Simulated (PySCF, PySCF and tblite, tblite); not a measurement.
# C₆H₈FNO: a path driven as rotation about a bond, and NMR exchange, part 2 of 3

PySCF and tblite. Atoms count from 0. The steps go on from the part before.

## (8) Shieldings, saddle of leg 1: PBE0/pcSseg-1

Job settings and geometry (Å):

```
{"job": {"kind": "nmr", "xc": "PBE0", "basis": "pcSseg-1", "pop": false}, "charge": 0, "multiplicity": 1}
C     -0.359077     1.083158    -1.419044
C     -0.144151     0.192589    -0.248667
C     -1.139369    -0.602094     0.396241
N     -2.497771    -0.643195    -0.004907
C     -0.500786    -1.255300     1.413004
O      0.802132    -0.929956     1.441431
C      1.015954    -0.048826     0.434256
C      2.394736     0.470557     0.230516
F      2.958895    -0.047260    -0.920321
H      0.306509     0.807680    -2.234726
H     -1.390628     0.991563    -1.746577
H     -0.159178     2.120701    -1.153714
H     -3.105749    -0.333608     0.746585
H     -2.771163    -1.588621    -0.253151
H     -0.849673    -1.948213     2.154238
H      2.398990     1.558667     0.103527
H      3.040329     0.172158     1.061309
```

The log of the run:

```text
coarse grid: 14712 points
cycle   1  E = -462.5333443506  dE =  1.590e+00  |g| = 6.419e-01  |ddm| = 3.999e+00
cycle   2  E = -462.4879612219  dE =  4.538e-02  |g| = 8.566e-01  |ddm| = 1.258e+00
cycle   3  E = -462.6104453972  dE = -1.225e-01  |g| = 8.212e-02  |ddm| = 7.014e-01
cycle   4  E = -462.6115433595  dE = -1.098e-03  |g| = 3.436e-02  |ddm| = 9.055e-02
cycle   5  E = -462.6117794813  dE = -2.361e-04  |g| = 1.132e-02  |ddm| = 3.811e-02
cycle   6  E = -462.6118034185  dE = -2.394e-05  |g| = 5.070e-03  |ddm| = 1.389e-02
cycle   7  E = -462.6118091265  dE = -5.708e-06  |g| = 1.067e-03  |ddm| = 4.688e-03
final grid: 144032 points
cycle   8  E = -462.6784090188  dE = -3.865e-05  |g| = 1.168e-02  |ddm| = 3.981e-02
cycle   9  E = -462.6783748526  dE =  3.417e-05  |g| = 1.806e-02  |ddm| = 2.066e-02
cycle  10  E = -462.6784343108  dE = -5.946e-05  |g| = 2.620e-03  |ddm| = 1.352e-02
cycle  11  E = -462.6784358149  dE = -1.504e-06  |g| = 4.232e-04  |ddm| = 2.381e-03
cycle  12  E = -462.6784358451  dE = -3.022e-08  |g| = 1.768e-04  |ddm| = 4.976e-04
cycle  13  E = -462.6784358517  dE = -6.521e-09  |g| = 3.923e-05  |ddm| = 1.899e-04
cycle  14  E = -462.6784358520  dE = -3.137e-10  |g| = 1.559e-05  |ddm| = 4.918e-05
converged SCF energy = -462.6784358520

GIAO shielding tensors (ppm)
atom      isotropic    diamagn.    paramagn.     s11        s22        s33       span
  0 C      179.884     245.321     -65.437    166.749    183.274    189.628     22.879
  1 C       54.141     261.555    -207.414    -21.181     32.888    150.717    171.898
  2 C       47.051     254.492    -207.441    -28.379     51.553    117.979    146.358
  3 N      244.764     312.938     -68.175    193.958    260.658    279.676     85.718
  4 C       42.982     254.083    -211.101    -31.433     54.251    106.128    137.560
  5 O       43.752     400.464    -356.712    -81.457    -30.350    243.064    324.521
  6 C       34.052     262.124    -228.072    -34.073     38.593     97.636    131.709
  7 C      107.330     237.204    -129.874     76.454     88.569    156.967     80.513
  8 F      405.757     472.543     -66.786    351.334    402.084    463.854    112.520
  9 H       29.362      28.860       0.502     23.811     28.167     36.110     12.299
 10 H       28.599      29.137      -0.538     22.810     29.116     33.870     11.060
 11 H       29.684      28.947       0.736     24.979     27.452     36.620     11.641
 12 H       29.693      30.031      -0.338     22.687     25.872     40.519     17.832
 13 H       29.633      30.071      -0.437     22.567     25.929     40.404     17.837
 14 H       24.384      31.916      -7.532     21.586     25.280     26.285      4.699
 15 H       25.983      27.989      -2.007     23.034     26.045     28.869      5.835
 16 H       26.134      26.414      -0.280     21.835     26.645     29.921      8.086
```

It took 35 s on 1 thread of Arm Neoverse V1, shared host; peak memory 0.89 GiB.

Key values: HOMO -6.49 eV, LUMO -0.06 eV; dipole 2.70 D.

Orbitals, density, ELF and potential are computed afterwards from the orbital file.

Frontier orbitals at PBE0/pcSseg-1, with the share of their density that lies nearest to each atom:

| orbital | energy (eV) | lies on |
| --- | --- | --- |
| HOMO | -6.49 | C4, C6 about 30 % each; C1 13 %; C2 8 % |
| LUMO | -0.06 | C4, C6 about 20 % each; O5 15 %; C1 11 % |

ELF in a plane through or near 11 of the atoms.

Ten even steps from '0' (0.00) to '9' (1.00):
```
0000000000000000000000000000
0000000000000000000000000000
0000000000000000000000000000
0000000000000000599400000000
0000000000156501999940000000
0000179950289854999920000000
0000599991065282487300000000
0000499994258762262000000000
0000026626832304654333100000
0000014406826858248777300000
0000003554347238758116300000
0000000110015765118987300000
0000000000025565105998400000
0000000000256429950265100000
0000000000146489991000000000
0000000000012259992000000000
0000000000000002310000000000
0000000000000000000000000000
0000000000000000000000000000
0000000000000000000000000000
```
The map spans 11.4 Å across and 10.3 Å up, centred on the molecule. Atoms in the plane (x, y in Å): C0 (-0.1, -1.8), C1 (0.1, -0.3), C2 (1.3, 0.4), N3 (2.6, -0.3), C4 (1.0, 1.7), O5 (-0.3, 1.9), C6 (-0.9, 0.6), C7 (-2.4, 0.5), H10 (0.9, -2.3), H14 (1.6, 2.6), H16 (-2.8, 1.5).

On the surface of density 0.002 e/bohr³ the electrostatic potential runs from -1.26 V near F8 to 1.54 V near H13.

## (9) Shieldings, end: PBE0/pcSseg-1

Job settings and geometry (Å):

```
{"job": {"kind": "nmr", "xc": "PBE0", "basis": "pcSseg-1", "pop": false}, "charge": 0, "multiplicity": 1}
C     -0.407562     1.082169    -1.355670
C     -0.155749     0.149694    -0.222492
C     -1.130768    -0.672544     0.424910
N     -2.460040    -0.790460     0.050549
C     -0.458771    -1.356176     1.397935
O      0.854452    -1.026896     1.390837
C      1.026685    -0.111492     0.412204
C      2.397619     0.428049     0.196693
F      2.866041     0.124641    -1.066430
H      0.528532     1.485138    -1.730077
H     -0.909621     0.556666    -2.166375
H     -1.044637     1.909475    -1.038900
H     -2.842768     0.048774    -0.358890
H     -3.055859    -1.182925     0.763633
H     -0.780538    -2.079528     2.118893
H      2.423716     1.521471     0.272708
H      3.090667    -0.022887     0.912348
```

The log of the run:

```text
coarse grid: 14712 points
cycle   1  E = -462.5376952157  dE =  1.618e+00  |g| = 6.369e-01  |ddm| = 4.008e+00
cycle   2  E = -462.4932770747  dE =  4.442e-02  |g| = 8.543e-01  |ddm| = 1.236e+00
cycle   3  E = -462.6130254738  dE = -1.197e-01  |g| = 9.724e-02  |ddm| = 7.094e-01
cycle   4  E = -462.6144791915  dE = -1.454e-03  |g| = 4.753e-02  |ddm| = 1.174e-01
cycle   5  E = -462.6149262386  dE = -4.470e-04  |g| = 1.714e-02  |ddm| = 5.500e-02
cycle   6  E = -462.6149900195  dE = -6.378e-05  |g| = 4.638e-03  |ddm| = 1.952e-02
cycle   7  E = -462.6149942867  dE = -4.267e-06  |g| = 1.527e-03  |ddm| = 4.870e-03
final grid: 144032 points
cycle   8  E = -462.6820918035  dE = -3.781e-05  |g| = 1.181e-02  |ddm| = 3.674e-02
cycle   9  E = -462.6820528213  dE =  3.898e-05  |g| = 1.868e-02  |ddm| = 2.179e-02
cycle  10  E = -462.6821180458  dE = -6.522e-05  |g| = 2.663e-03  |ddm| = 1.450e-02
cycle  11  E = -462.6821196465  dE = -1.601e-06  |g| = 4.412e-04  |ddm| = 2.573e-03
cycle  12  E = -462.6821196791  dE = -3.268e-08  |g| = 1.783e-04  |ddm| = 5.096e-04
cycle  13  E = -462.6821196856  dE = -6.517e-09  |g| = 4.477e-05  |ddm| = 1.891e-04
cycle  14  E = -462.6821196861  dE = -4.294e-10  |g| = 1.622e-05  |ddm| = 5.320e-05
converged SCF energy = -462.6821196861

GIAO shielding tensors (ppm)
atom      isotropic    diamagn.    paramagn.     s11        s22        s33       span
  0 C      178.380     245.851     -67.470    165.203    181.473    188.466     23.263
  1 C       67.152     263.116    -195.964     -4.765     54.088    152.134    156.899
  2 C       44.437     255.978    -211.541    -27.822     30.450    130.682    158.504
  3 N      218.674     317.120     -98.447    197.784    207.999    250.238     52.454
  4 C       59.521     252.199    -192.678      3.742     68.863    105.957    102.215
  5 O       62.796     400.276    -337.480    -49.453      3.539    234.303    283.756
  6 C       34.723     261.001    -226.278    -28.742     36.331     96.579    125.320
  7 C      106.818     237.566    -130.748     75.063     88.109    157.283     82.220
  8 F      410.087     473.352     -63.265    357.343    401.643    471.276    113.932
  9 H       29.023      29.711      -0.688     23.139     29.206     34.723     11.584
 10 H       29.568      29.362       0.206     24.990     27.801     35.913     10.923
 11 H       29.895      29.509       0.386     25.351     27.454     36.879     11.527
 12 H       29.014      32.803      -3.789     21.060     29.067     36.916     15.856
 13 H       28.895      30.535      -1.641     21.234     27.362     38.089     16.855
 14 H       24.677      31.827      -7.150     21.670     25.748     26.613      4.942
 15 H       25.982      28.043      -2.061     22.872     26.088     28.987      6.115
 16 H       26.191      26.322      -0.131     21.572     26.935     30.065      8.493
```

Wall time 26 s (1 thread of Arm Neoverse V1, shared host); peak memory 0.88 GiB.

In short: HOMO -5.82 eV, LUMO 0.23 eV; dipole 3.28 D.

## (10) Single-point energy: PBE0/pcSseg-1

Job settings and geometry (Å):

```
{"job": {"kind": "sp", "xc": "PBE0", "basis": "pcSseg-1", "pop": false}, "charge": 0, "multiplicity": 1}
C     -0.326836     1.085594    -1.453676
C     -0.133139     0.205218    -0.268766
C     -1.151861    -0.542484     0.408680
N     -2.533594    -0.610287     0.113114
C     -0.523009    -1.198070     1.424266
O      0.791462    -0.922434     1.427158
C      1.025089    -0.068118     0.401626
C      2.423881     0.396830     0.187571
F      2.900429    -0.000499    -1.045948
H      0.631191     1.386656    -1.866861
H     -0.888198     0.560696    -2.226301
H     -0.888430     1.979079    -1.177054
H     -2.674329    -0.941578    -0.836998
H     -2.955011     0.311875     0.176547
H     -0.896898    -1.860647     2.177581
H      2.498375     1.490469     0.201537
H      3.081431    -0.042444     0.942855
```

The log of the run:

```text
coarse grid: 14712 points
cycle   1  E = -462.5348530762  dE =  1.589e+00  |g| = 6.390e-01  |ddm| = 3.977e+00
cycle   2  E = -462.4923575592  dE =  4.250e-02  |g| = 8.472e-01  |ddm| = 1.254e+00
cycle   3  E = -462.6105968330  dE = -1.182e-01  |g| = 9.374e-02  |ddm| = 7.167e-01
cycle   4  E = -462.6119994755  dE = -1.403e-03  |g| = 4.152e-02  |ddm| = 1.111e-01
cycle   5  E = -462.6123439921  dE = -3.445e-04  |g| = 1.422e-02  |ddm| = 4.751e-02
cycle   6  E = -462.6123851372  dE = -4.115e-05  |g| = 5.152e-03  |ddm| = 1.697e-02
cycle   7  E = -462.6123905731  dE = -5.436e-06  |g| = 1.423e-03  |ddm| = 4.879e-03
final grid: 144032 points
cycle   8  E = -462.6792021705  dE = -3.882e-05  |g| = 1.150e-02  |ddm| = 3.837e-02
cycle   9  E = -462.6791699622  dE =  3.221e-05  |g| = 1.764e-02  |ddm| = 2.064e-02
cycle  10  E = -462.6792270964  dE = -5.713e-05  |g| = 2.441e-03  |ddm| = 1.317e-02
cycle  11  E = -462.6792283863  dE = -1.290e-06  |g| = 4.335e-04  |ddm| = 2.267e-03
cycle  12  E = -462.6792284185  dE = -3.220e-08  |g| = 1.798e-04  |ddm| = 5.273e-04
cycle  13  E = -462.6792284254  dE = -6.876e-09  |g| = 4.215e-05  |ddm| = 1.911e-04
cycle  14  E = -462.6792284258  dE = -3.729e-10  |g| = 1.520e-05  |ddm| = 4.874e-05
converged SCF energy = -462.6792284258
```

Run time: 13 s. Hardware: 1 thread of Arm Neoverse V1, shared host; peak memory 0.66 GiB.

This run: HOMO -6.53 eV, LUMO 0.10 eV; dipole 2.13 D.

## (11) Barriers, rates and exchange

Job settings and geometry (Å):

```
{"job": {"smiles": "Cc1c(N)coc1CF", "charge": 0, "mult": 1, "motion": "rotation", "what": "aryl amine", "atoms": [2, 3], "drives": [{"terms": [["t", [1, 2, 3, 12], 0.25], ["t", [1, 2, 3, 13], 0.25], ["t", [4, 2, 3, 12], 0.25], ["t", [4, 2, 3, 13], 0.25]], "by": 180, "n": 12}], "flip": [2, 3], "study": "path", "level": {"kind": "nmr", "xc": "PBE0", "basis": "pcSseg-1"}, "fields": [200, 400, 500], "first": 1, "seed": 539, "kind": "path"}, "charge": 0, "multiplicity": 1}
C     -0.391659     0.988395    -1.428054
C     -0.158427     0.174922    -0.203363
C     -1.156362    -0.523077     0.546478
N     -2.520818    -0.480251     0.303907
C     -0.495085    -1.134364     1.573402
O      0.830326    -0.867178     1.512371
C      1.024467    -0.074474     0.435565
C      2.413773     0.369368     0.138260
F      2.857799    -0.137837    -1.068211
H      0.542011     1.411100    -1.786909
H     -0.813599     0.370412    -2.221100
H     -1.092446     1.795480    -1.216940
H     -3.036828    -1.233325     0.733638
H     -2.752770    -0.359781    -0.671224
H     -0.836985    -1.747571     2.381831
H      2.484384     1.459621     0.050627
H      3.095219     0.000590     0.909814
```

The log of the run:

```text
stationary points (kcal/mol above the start)
  n  kind          group   xTB      DFT    lowest mode
  0  minimum      C1       0.00     0.00      43.7
  1  saddle       C1       5.36     2.54    -289.1
  2  saddle       C1       5.47     1.97    -250.5
  3  minimum      C1       0.21     0.17      43.8

GFN2-xTB energies: T/K, barrier G, reaction G (kcal/mol), k forward, k back (1/s)
 150.00     5.03     0.20   2.67e+05   5.18e+05
 200.00     5.06     0.20    2.3e+07   3.77e+07
 250.00     5.11     0.20   3.35e+08   4.96e+08
 298.15     5.18     0.19   1.89e+09   2.61e+09
 350.00     5.27     0.19   7.11e+09   9.33e+09
 400.00     5.38     0.19   1.84e+10   2.32e+10
 500.00     5.64     0.18   6.91e+10   8.25e+10

PBE0/pcSseg-1 + D3(BJ) energies: T/K, barrier G, reaction G (kcal/mol), k forward, k back (1/s)
 150.00     1.59     0.17    1.7e+10   2.97e+10
 200.00     1.62     0.16   8.62e+10    1.3e+11
 250.00     1.67     0.16   2.33e+11   3.24e+11
 298.15     1.74     0.16   4.47e+11   5.85e+11
 350.00     1.83     0.16   7.37e+11   9.23e+11
 400.00     1.94     0.15   1.06e+12   1.28e+12
 500.00     2.21     0.14   1.74e+12   2.01e+12
```

Barriers by level (kcal/mol; entropies in cal/(mol K)). Zero-point and thermal terms come from xTB in every row. ΔG‡ leaves symmetry out; the rate counts one path and all 2 saddles; effective ΔG‡, where given, is the barrier that would give that rate by Eyring's equation alone:

| level | ΔE‡ | with zero-point | ΔH‡ | ΔS‡ | ΔG‡ (298 K) | ΔE of reaction | k at 298 K (1/s) | effective ΔG‡ |
| --- | --- | --- | --- | --- | --- | --- | --- | --- |
| GFN2-xTB | 5.36 | 5.02 | 4.72 | -1.5 | 5.18 | 0.21 | 1.9e+09 | 4.80 |
| PBE0/pcSseg-1 + D3(BJ) | 1.97 | 1.60 | 1.32 | -1.4 | 1.74 | 0.17 | 4.5e+11 | 1.56 |

Sites that the driver pairs across this motion, and where their lines would merge (no couplings; faster rotations or exchange between molecules can average them sooner):

| nucleus | sites: shielding (ppm) | proton frequency (MHz) | spread (Hz) | coalescence (K) | lines at 298 K |
| --- | --- | --- | --- | --- | --- |
| ¹⁹F | F8: 407.4; F8 (end): 410.1 | 500 | 1261 | below 40 | – |
| ¹³C | C0: 177.9; C0 (end): 178.4 | 500 | 62 | below 40 | – |
| ¹H | H12: 28.90; H12 (end): 29.01 | 500 | 59 | below 40 | – |
| ¹H | H13: 29.00; H13 (end): 28.89 | 500 | 55 | below 40 | – |
| ¹³C | C7: 107.2; C7 (end): 106.8 | 500 | 47 | below 40 | – |
| ¹⁷O | O5: 62.4; O5 (end): 62.8 | 500 | 28 | below 40 | – |

Rows that set an atom against itself at the end compare its shielding in the two forms.

Lines of quadrupolar nuclei are broad, so their coalescence could hardly be seen.

(Continued in part 3 of 3.)
